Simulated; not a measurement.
# AlC: a trial structure relaxed, part 3 of 3

Aim: relax a trial structure of AlC and see where it ends.

DFT PBE, scalar-relativistic, plane waves, PAW.

## (6) Final relaxation

The end of the coarse run is made exact in the group found at a tolerance of 0.06 Å and reduced to its primitive cell.

The input, input.yaml:

```yaml
crystal:
  lattice:
    - [2.6924951611, 0.0, 0.0]
    - [0.0, 2.6924951611, 0.0]
    - [0.0, 0.0, 2.6924951611]
  atoms:
    - { symbol: Al, position: [0.0, 0.0, 0.0] }
    - { symbol: C, position: [0.5, 0.5, 0.5] }
basis:
  ecutwfc: 420
kpoints:
  mp_grid: { grid: [20, 20, 20] }
hamiltonian:
  xc: pbe
scf:
  occupations: { method: gaussian, width: 0.1 }
output:
  forces: true
  stress: true
  eigenvalues: true
  write_density: true
  write_potential: true
  elf: true
  volumetric_format: npy
relax:
  adjacent_minimum: "off"
  f_tol: 0.01
  max_steps: 80
  cell: { stress_tol: 0.05 }
```

On the command line:

```
$ dft run input.yaml --threads 1 --pin off --max-ram 2560MiB --backend cpu --events-out ev --progress --plain --runs-dir out
```

Output:

```text
Warning: RAYON_NUM_THREADS=1 ignored (pool sized by the plan → 1); use --threads N
Engine: dft, aarch64-unknown-linux-gnu
Pseudopotentials: kind: paw
Pseudopotential: Al, paw, valence charge 3, recommended cutoff 420 eV (normal), Al.paw
Pseudopotential: C, paw, valence charge 4, recommended cutoff 420 eV (normal), C.paw
Functional definition: PBE
  parameter kappa = 0.804
  parameter beta = 0.06672455060314922
  exchange = pbe_x(kappa = kappa, mu = beta*pi^2/3)
  correlation = pbe_c(beta = beta)
Crystal: 2 atoms, lattice volume = 19.519 Å³
Basis set: ecut = 420 eV, 389 PW (Γ), exchange–correlation on 36×36×36 points (8 copies of the dense FFT grid, shifted against one another)
Bands: 8, of which v1, the nominal top of the filled ones, is band 4 counted from 1 (3 counted from 0)
Symmetry: 48 space group operations
Space group: Pm-3m (ITA 221), of the structure as read, at distance tolerance 2.7e-5 Å
k-points: 286 of 8000
Non-local potential: Al, projectors of the file, l = 0: 2, l = 1: 2, l = 2: 1
Non-local potential: C, projectors of the file, l = 0: 2, l = 1: 2, l = 2: 1
PAW form: soft (Blöchl's): semilocal exchange-correlation on the pseudo side does not see the compensation charge
PAW one-centre angular grid: Al, 110 points (default); XC on 64 Gauss nodes
PAW one-centre angular grid: C, 110 points (default); XC on 64 Gauss nodes
Initial density: superposition of atomic densities (neutral atoms: chi_scale 0, normalization atom), corrected by the library's trained network
Initial wavefunctions: pseudopotential atomic-orbital guess
Functional: x = pbe(κ = 0.804, μ = 0.2195149727645171), c = pbe(β = 0.06672455060314922)
SCF iter   1: F=—  HF=-785.808721 eV  |F-HF|=—  |Δ(HF+E_count)|=         —  Δρ=4.91e-3  dr2=6.40e-3  ethr=1.77e-3  ⟨swp⟩=4.5  Hψ=15331  notcnv=0
preconditioner: auto → none  [metal: Δε(μ)=0.014 eV  Ē_g=13.071 eV  σ=0.100 eV  W_gap=0.08  n_scr=0 (ndim 8)  ℏωp=22.2 eV  f_vac=0.000  D(μ)=0.96/eV (n_scr^D=6)]
SCF iter   2: F=—  HF=-785.807267 eV  |F-HF|=—  |Δ(HF+E_count)|=   1.45e-3  Δρ=2.04e-3  dr2=1.10e-3  ethr=9.14e-5  ⟨swp⟩=1.0  Hψ=4576  notcnv=0
SCF iter   3: F=—  HF=-785.807057 eV  |F-HF|=—  |Δ(HF+E_count)|=   2.10e-4  Δρ=1.70e-4  dr2=2.43e-6  ethr=1.57e-5  ⟨swp⟩=1.9  Hψ=2945  notcnv=0
SCF iter   4: F=—  HF=-785.807094 eV  |F-HF|=—  |Δ(HF+E_count)|=   3.74e-5  Δρ=2.98e-5  dr2=1.97e-7  ethr=3.47e-8  ⟨swp⟩=2.1  Hψ=3104  notcnv=0
iter 5 did not close the SCF: its close was put off for the readings that it lacked (scf_convergence_deferred on its scf_iter line)
SCF iter   5: F=-785.807094 eV  HF=-785.807094 eV  |F-HF|=5.91e-11  |Δ(HF+E_count)|=   4.31e-8  Δρ=2.17e-6  dr2=6.30e-10  ethr=2.82e-9  ⟨swp⟩=2.0  Hψ=2938  notcnv=0
SCF iter   6: F=-785.807094 eV  HF=-785.807094 eV  |F-HF|=1.82e-12  |Δ(HF+E_count)|=  1.63e-10  Δρ=1.75e-7  dr2=4.65e-12  ethr=8.99e-12  ⟨swp⟩=4.3  Hψ=10412  notcnv=0
SCF 1 converged in 6 iterations: F = -785.807094 eV  dr2 = 4.65e-12
relax step   1: F+E_penalty+E_count = -785.80709423 eV  Δ(F+E_penalty+E_count) = +0.000e0 eV  max|allowed force component| = 3.205e-31 eV/Å  Δτ_max = 0.0000 Å  P = +0.683 GPa  Ω = 19.519 Å³  (6 SCF iters, accepted)
Crystal: 2 atoms, lattice volume = 19.570 Å³
Initial density: handed on by an earlier stage of this run
Initial wavefunctions: those handed on with the density
iter 1 solved again at ethr=6.66e-7 eV; its pass at ethr=3.10e-3 eV (dr2=4.66e-5 eV) is discarded
SCF iter   1: F=—  HF=-785.807133 eV  |F-HF|=—  |Δ(HF+E_count)|=         —  Δρ=4.20e-4  dr2=4.69e-5  ethr=6.66e-7  ⟨swp⟩=1.0  Hψ=16545  notcnv=0
preconditioner: auto → none  [metal: Δε(μ)=0.005 eV  Ē_g=13.063 eV  σ=0.100 eV  W_gap=0.03  n_scr=0 (ndim 8)  ℏωp=22.2 eV  f_vac=0.000  D(μ)=0.96/eV (n_scr^D=6)]
SCF iter   2: F=—  HF=-785.807154 eV  |F-HF|=—  |Δ(HF+E_count)|=   2.02e-5  Δρ=1.60e-4  dr2=7.09e-6  ethr=6.66e-7  ⟨swp⟩=1.0  Hψ=2312  notcnv=0
iter 3 did not close the SCF: its close was put off for the readings that it lacked (scf_convergence_deferred on its scf_iter line)
SCF iter   3: F=-785.807151 eV  HF=-785.807151 eV  |F-HF|=1.02e-8  |Δ(HF+E_count)|=   2.23e-6  Δρ=1.22e-5  dr2=2.12e-8  ethr=1.01e-7  ⟨swp⟩=1.9  Hψ=2912  notcnv=0
iter 4 did not close the SCF: its close was put off for the readings that it lacked (scf_convergence_deferred on its scf_iter line)
SCF iter   4: F=-785.807151 eV  HF=-785.807151 eV  |F-HF|=1.93e-10  |Δ(HF+E_count)|=   6.26e-9  Δρ=1.26e-6  dr2=3.62e-10  ethr=3.03e-10  ⟨swp⟩=2.1  Hψ=3299  notcnv=0
iter 5 did not close the SCF: its close was put off for the readings that it lacked (scf_convergence_deferred on its scf_iter line)
SCF iter   5: F=-785.807151 eV  HF=-785.807151 eV  |F-HF|=2.27e-13  |Δ(HF+E_count)|=  4.47e-11  Δρ=1.58e-7  dr2=3.53e-12  ethr=5.17e-12  ⟨swp⟩=1.8  Hψ=2868  notcnv=0
SCF iter   6: F=-785.807151 eV  HF=-785.807151 eV  |F-HF|=1.14e-13  |Δ(HF+E_count)|=  1.14e-12  Δρ=4.32e-9  dr2=1.47e-15  ethr=1.00e-12  ⟨swp⟩=3.1  Hψ=7789  notcnv=0
SCF 2 converged in 6 iterations: F = -785.807151 eV  dr2 = 1.47e-15
relax step   2: F+E_penalty+E_count = -785.80715129 eV  Δ(F+E_penalty+E_count) = -5.706e-5 eV  max|allowed force component| = 3.944e-31 eV/Å  Δτ_max = 0.0000 Å  P = +0.252 GPa  Ω = 19.570 Å³  energy of the carried Pulay correction = -9.085e-5 eV  (6 SCF iters, dr2 threshold 2.00e-7 eV, accepted)
Crystal: 2 atoms, lattice volume = 19.600 Å³
iter 1 solved again at ethr=2.33e-7 eV; its pass at ethr=3.10e-3 eV (dr2=1.63e-5 eV) is discarded
SCF iter   1: F=—  HF=-785.807096 eV  |F-HF|=—  |Δ(HF+E_count)|=         —  Δρ=2.48e-4  dr2=1.64e-5  ethr=2.33e-7  ⟨swp⟩=1.0  Hψ=16546  notcnv=0
preconditioner: auto → none  [metal: Δε(μ)=0.004 eV  Ē_g=13.049 eV  σ=0.100 eV  W_gap=0.03  n_scr=0 (ndim 8)  ℏωp=22.2 eV  f_vac=0.000  D(μ)=0.96/eV (n_scr^D=6)]
SCF iter   2: F=—  HF=-785.807122 eV  |F-HF|=—  |Δ(HF+E_count)|=   2.62e-5  Δρ=9.12e-5  dr2=2.31e-6  ethr=2.33e-7  ⟨swp⟩=1.1  Hψ=2329  notcnv=0
iter 3 did not close the SCF: its close was put off for the readings that it lacked (scf_convergence_deferred on its scf_iter line)
SCF iter   3: F=-785.807122 eV  HF=-785.807122 eV  |F-HF|=7.10e-9  |Δ(HF+E_count)|=   7.25e-7  Δρ=8.07e-6  dr2=1.20e-8  ethr=3.29e-8  ⟨swp⟩=1.9  Hψ=2898  notcnv=0
iter 4 did not close the SCF: its close was put off for the readings that it lacked (scf_convergence_deferred on its scf_iter line)
SCF iter   4: F=-785.807122 eV  HF=-785.807122 eV  |F-HF|=2.40e-10  |Δ(HF+E_count)|=   3.81e-9  Δρ=1.22e-6  dr2=3.70e-10  ethr=1.71e-10  ⟨swp⟩=2.1  Hψ=3182  notcnv=0
iter 5 did not close the SCF: its close was put off for the readings that it lacked (scf_convergence_deferred on its scf_iter line)
SCF iter   5: F=-785.807122 eV  HF=-785.807122 eV  |F-HF|=2.96e-12  |Δ(HF+E_count)|=  7.34e-11  Δρ=1.80e-7  dr2=6.90e-12  ethr=5.29e-12  ⟨swp⟩=1.7  Hψ=2781  notcnv=0
SCF iter   6: F=-785.807122 eV  HF=-785.807122 eV  |F-HF|=0.00e0  |Δ(HF+E_count)|=  2.27e-13  Δρ=4.28e-9  dr2=1.34e-15  ethr=1.00e-12  ⟨swp⟩=3.1  Hψ=7805  notcnv=0
SCF 3 converged in 6 iterations: F = -785.807122 eV  dr2 = 1.34e-15
relax step   3: F+E_penalty+E_count = -785.80712166 eV  Δ(F+E_penalty+E_count) = +2.963e-5 eV  max|allowed force component| = 3.698e-32 eV/Å  Δτ_max = 0.0000 Å  P = +0.002 GPa  Ω = 19.600 Å³  energy of the carried Pulay correction = -1.439e-4 eV  (6 SCF iters, dr2 threshold 1.58e-7 eV, accepted)
Basis set: ecut = 420 eV, 389 PW (Γ), exchange–correlation on 40×40×40 points (8 copies of the dense FFT grid, shifted against one another)
Initial wavefunctions: pseudopotential atomic-orbital guess (no wavefunctions were taken with the density)
iter 1 solved again at ethr=5.17e-8 eV; its pass at ethr=3.10e-3 eV (dr2=3.62e-6 eV) is discarded
SCF iter   1: F=—  HF=-785.807291 eV  |F-HF|=—  |Δ(HF+E_count)|=         —  Δρ=1.84e-5  dr2=1.87e-8  ethr=5.17e-8  ⟨swp⟩=2.7  Hψ=21660  notcnv=0
preconditioner: auto → none  [metal: Δε(μ)=0.005 eV  Ē_g=13.050 eV  σ=0.100 eV  W_gap=0.03  n_scr=0 (ndim 8)  ℏωp=22.2 eV  f_vac=0.000  D(μ)=0.96/eV (n_scr^D=6)]
SCF iter   2: F=—  HF=-785.807261 eV  |F-HF|=—  |Δ(HF+E_count)|=   2.97e-5  Δρ=8.48e-6  dr2=1.50e-9  ethr=2.67e-10  ⟨swp⟩=2.0  Hψ=3289  notcnv=0
SCF iter   3: F=—  HF=-785.807261 eV  |F-HF|=—  |Δ(HF+E_count)|=   1.09e-8  Δρ=3.82e-6  dr2=3.06e-10  ethr=2.15e-11  ⟨swp⟩=2.0  Hψ=3250  notcnv=0
iter 4 did not close the SCF: its close was put off for the readings that it lacked (scf_convergence_deferred on its scf_iter line)
SCF iter   4: F=-785.807261 eV  HF=-785.807261 eV  |F-HF|=6.82e-13  |Δ(HF+E_count)|=   2.79e-9  Δρ=1.16e-7  dr2=8.05e-13  ethr=4.38e-12  ⟨swp⟩=2.1  Hψ=3275  notcnv=0
iter 5 did not close the SCF: its close was put off for the readings that it lacked (scf_convergence_deferred on its scf_iter line)
SCF iter   5: F=-785.807261 eV  HF=-785.807261 eV  |F-HF|=3.41e-13  |Δ(HF+E_count)|=  1.25e-12  Δρ=7.72e-9  dr2=9.37e-15  ethr=1.00e-12  ⟨swp⟩=1.0  Hψ=2288  notcnv=0
iter 6 did not close the SCF: its close was put off for the readings that it lacked (scf_convergence_deferred on its scf_iter line)
SCF iter   6: F=-785.807261 eV  HF=-785.807261 eV  |F-HF|=2.27e-13  |Δ(HF+E_count)|=  2.27e-13  Δρ=1.68e-9  dr2=6.47e-16  ethr=1.00e-12  ⟨swp⟩=1.0  Hψ=2288  notcnv=0
iter 7 did not close the SCF: its close was put off for the readings that it lacked (scf_convergence_deferred on its scf_iter line)
SCF iter   7: F=-785.807261 eV  HF=-785.807261 eV  |F-HF|=2.27e-13  |Δ(HF+E_count)|=    0.00e0  Δρ=5.37e-10  dr2=7.54e-17  ethr=1.00e-12  ⟨swp⟩=1.0  Hψ=2288  notcnv=0
SCF iter   8: F=-785.807261 eV  HF=-785.807261 eV  |F-HF|=0.00e0  |Δ(HF+E_count)|=  1.14e-13  Δρ=1.31e-10  dr2=4.54e-18  ethr=1.00e-12  ⟨swp⟩=1.1  Hψ=5842  notcnv=0
SCF 4 converged in 8 iterations: F = -785.807261 eV  dr2 = 4.54e-18
relax step   4: F+E_penalty+E_count = -785.80726083 eV  Δ(F+E_penalty+E_count) = -1.392e-4 eV  max|allowed force component| = 5.341e-32 eV/Å  Δτ_max = 0.0000 Å  P = +0.013 GPa  Ω = 19.600 Å³  stress off target by 1.29e-2 GPa  SCF on the basis re-selected at this cell (its energy is not comparable with the rows above)  (8 SCF iters)
basis re-selected at this cell: Δ(F+E_penalty+E_count) = -1.392e-4 eV, ΔP = +0.011 GPa vs the last step (what re-selecting the basis moved, of the pressure what is left beyond the Pulay correction that the steps carried, after the strain that the cell walked since its last selection, with what the two solves' SCF thresholds leave and, on support functions, any second-order correction that the steps lacked; it is no measure of the basis error at this ecutwfc). The dense FFT grid was sized anew with the basis: this SCF ran on 20×20×20 points, the steps before it on 18×18×18, so part of this shift can come from that change (see relax.cell in the input reference). This SCF's stress stands 1.29e-2 GPa from its target on what of the cell is left free (relax.cell.stress_tol is 5.00e-2 GPa) and its largest allowed force component is 5.34e-32 eV/Å (relax.f_tol is 1.00e-2 eV/Å): within both
SCF converged after 8 iterations
Free energy (F): -785.807261 eV
Harris-Foulkes:  -785.807261 eV  (|F-HF|=0.00e0)
Internal energy: -785.802456 eV  (E = F + TS)
E sigma→0 (E₀):  -785.804859 eV
Entropy (-TS):   -0.004804 eV (-2.402 meV/atom)
Fermi energy:    10.833654 eV
--- Per-component energies (eV) ---
  E_band       = 32.454663
  E_kinetic    = 109.855717
  E_local      = -60.243539  (includes V_loc(G=0)·N_el)
  E_nonlocal   = 37.110623
  E_hartree    = 21.832347
  E_xc         = -88.285026
  E_vxc        = -89.230613  (∫ρ·V_xc dr)
  E_paw        = -565.261607  (= ΣΔE_a)
  E_vpaw       = -8.702222  (= ΣTr[D̂ρ^β])
  E_aug_tail   = 0.000003  (compensation charges beyond the density's cutoff)
  E_ewald      = -240.810974
  E_smearing   = -0.004804  (= −TS)
  E_closure    = 0.000000  (closes the sum)
  Σ components = -785.807261   (vs F -785.807261, Δ=0.00e0)
--- Forces (eV/Å), atoms counted from 1 ---
  atom   1  Al    -0.00000000     0.00000000     0.00000000
  atom   2  C     -0.00000000     0.00000000     0.00000000
  max |Σ_I F_I| component: 1.64e-31 eV/Å
--- Stress (GPa, compression-positive) ---
        0.012888      -0.000000       0.000000
       -0.000000       0.012888       0.000000
        0.000000       0.000000       0.012888
  P = ⅓ Tr σ = 0.0129 GPa (0.129 kbar)
--- Band table (eV; the first three rows and the last of 286) ---
  k-point 0: bands = ["-4.8656", "10.5978", "10.5978", "10.5978", "14.5356", "16.6289", "16.6289", "26.3202"]
  k-point 1: bands = ["-4.8212", "10.1784", "10.6244", "10.6244", "14.6921", "16.6772", "16.9315", "26.1927"]
  k-point 2: bands = ["-4.6885", "9.1984", "10.7029", "10.7029", "14.9663", "16.8218", "17.7313", "25.8209"]
  k-point 285: bands = ["3.8098", "7.0011", "7.0011", "7.0011", "11.9050", "11.9050", "11.9050", "16.9510"]
--- Relaxed structure (3 steps of the walk, 3 accepted, 1 SCFs on fresh bases) ---
  F+E_penalty+E_count = -785.80726083 eV   max|allowed force component| = 5.341e-32 eV/Å   (the final SCF, on the basis selected at the relaxed cell)
  cell:  # Å, volume = 19.5998 Å³
    - [2.6961898160016995, 1.8015469688122268e-33, -1.0271626370065257e-33]
    - [1.7854975526089997e-33, 2.6961898160016995, 0.0]
    - [-1.6049416203226965e-35, 0.0, 2.6961898160016995]
  atoms:
    - { symbol: Al, position: [-1.6764740647931152e-36, -5.122559642416984e-37, 2.7941234413155057e-37] }
    - { symbol: C, position: [0.5, 0.5, 0.5] }
```

Wall time 11 s (1 thread of Arm Neoverse V2, shared host); peak memory 0.34 GiB.

The steps of the relaxation:

| step | energy from step 1 (eV/cell) | largest force component (eV/Å) | pressure (GPa) | volume (Å³) |
| --- | --- | --- | --- | --- |
| 1 | 0.0000 | 0.0000 | 0.68 | 19.52 |
| 2 | -0.0001 | 0.0000 | 0.25 | 19.57 |
| 3 | 0.0000 | 0.0000 | 0.00 | 19.60 |
| 4 | -0.0002 | 0.0000 | 0.01 | 19.60 |

Step 1 is the start. Step 4 repeats the geometry before it on a plane-wave basis chosen anew for that cell, so its energy need not be comparable with the rows above.

|  | before | after | change |
| --- | --- | --- | --- |
| a (Å) | 2.692 | 2.696 | +0.1 % |
| b (Å) | 2.692 | 2.696 | +0.1 % |
| c (Å) | 2.692 | 2.696 | +0.1 % |
| volume (Å³/atom) | 9.76 | 9.80 | +0.4 % |
| shortest distance (Å) | 2.332 | 2.335 | +0.1 % |
| space group (0.01 Å) | Pm-3m | Pm-3m | same |

The run keeps the 48 symmetry operations of the start, so it could not have lowered the symmetry.

Density in a lattice plane of the grid's cell (edges 2.70 and 2.70 Å, at 0.500 of the third edge), which holds C.

Ten even steps from ' ' (0.19 e/Å³) to '@' (1.63 e/Å³):
```
                                                
                                                
                ..................              
            ......::::::--::::::......          
          ....::----==========----::....        
        ....::--==++****##****++==--::....      
        ..::--==**##%%%%@@%%%%##**==--::..      
      ....::==++##%%@@@@@@@@@@%%##++==::....    
      ..::--==**%%@@@@@@@@@@@@@@%%**==--::..    
      ..::--==**%%@@@@@@@@@@@@@@%%**==--::..    
      ..::--==**%%@@@@@@@@@@@@@@%%**==--::..    
      ....::==++##%%@@@@@@@@@@%%##++==::....    
        ..::--==**##%%%%@@%%%%##**==--::..      
        ....::--==++****##****++==--::....      
          ....::----==========----::....        
            ......::::::--::::::......          
                ..................              
                                                
                                                
                                                
```
Columns run along the first of these edges and rows up along the second, over one cell in 24 and 20 even steps from the bottom left corner. Atoms in the plane (fractional): C at (0.50, 0.50).

ELF in the same plane.

Ten even steps from '0' (0.02) to '9' (0.79):
```
333333333322222333333333
333444444444444444444433
334445566666666666554443
334456788888888888765443
334567899999999999876543
234568999999899999986543
233578999987678999987533
223579998754345789997532
223579998632123689997532
123579997520002579997532
223579998632123689997532
223579998754345789997532
233578999987678999987533
234568999999899999986543
334567899999999999876543
334456788888888888765443
334445566666666666554443
333444444444444444444433
333333333322222333333333
333333322222122222333333
```
Columns run along the first of these edges and rows up along the second, over one cell in 24 and 20 even steps from the bottom left corner. Atoms in the plane (fractional): C at (0.50, 0.50).

Both are smooth fields of the valence electrons: close to the nuclei they are not physical.

Maxima of ELF outside the ion cores: 0.81 in the shell around C, 0.7 Å from C.

## (7) Changed: ecutwfc 500 eV

The input, input.yaml:

```yaml
crystal:
  lattice:
    - [2.696189816, 0.0, 0.0]
    - [0.0, 2.696189816, 0.0]
    - [0.0, 0.0, 2.696189816]
  atoms:
    - { symbol: Al, position: [0.0, 0.0, 0.0] }
    - { symbol: C, position: [0.5, 0.5, 0.5] }
basis:
  ecutwfc: "500 eV"
kpoints:
  mp_grid: { grid: [20, 20, 20] }
hamiltonian:
  xc: pbe
scf:
  occupations: { method: gaussian, width: 0.1 }
output:
  forces: true
  eigenvalues: true
  stress: true
```

On the command line:

```
$ dft run input.yaml --threads 1 --pin off --max-ram 2560MiB --backend cpu --events-out ev --progress --plain --runs-dir out
```

Output, cut to the lines that bear on the results:

```text
Warning: RAYON_NUM_THREADS=1 ignored (pool sized by the plan → 1); use --threads N
[...]
[... 4 set-up lines as earlier in the session ...]
[...]
Crystal: 2 atoms, lattice volume = 19.600 Å³
[...]
--- Forces (eV/Å), atoms counted from 1 ---
  atom   1  Al    -0.00000000     0.00000000    -0.00000000
  atom   2  C      0.00000000    -0.00000000    -0.00000000
[...]
--- Stress (GPa, compression-positive) ---
        0.019097       0.000000       0.000000
        0.000000       0.019097       0.000000
        0.000000       0.000000       0.019097
  P = ⅓ Tr σ = 0.0191 GPa (0.191 kbar)
--- Band table (eV; the first three rows and the last of 286) ---
  k-point 0: bands = ["-4.8650", "10.5981", "10.5981", "10.5981", "14.5369", "16.6286", "16.6286", "26.3167"]
[...]
```

Wall time 2.5 s (1 thread of Arm Neoverse V2, shared host); peak memory 0.32 GiB.

```tsv
run	ending	energy change	pressure (GPa)	gap (eV)	force (eV/Å)	cycles	time
step 6	converged	0	0.0	0.00	0.00	-	11 s
variant	converged	-1.5 meV/atom	0.0	0.00	0.00	6	2.5 s
```

Changing the cutoff moves the energy by -1.5 meV/atom. More plane waves (500 against 420 eV) lower the energy, so the reference carries about that much basis error.

## (8) Outcome

The summary covers parts 1 to 3. Changes of volume or cell count from the first structure of part 1.

```
                              quantity                                                                      value
symmetry at the end (tolerance 0.05 Å)                                                space group Pm-3m (No. 221)
                     conventional cell  a = 2.696 Å, b = 2.696 Å, c = 2.696 Å, α = 90.00°, β = 90.00°, γ = 90.00°
                                volume                                                               9.80 Å³/atom
              energy over the elements                                                              +1.32 eV/atom
                       gap on the mesh                                                               none (metal)
```

What this shows: The space group Pm-3m (No. 221) is kept, and the volume per atom shrinks by 40.1 % from the first guess. The formation energy is positive, so the separate elements lie lower. No finished test with a distortion of lower symmetry is shown, so the end may be a saddle point. Other magnetic orders were not searched.
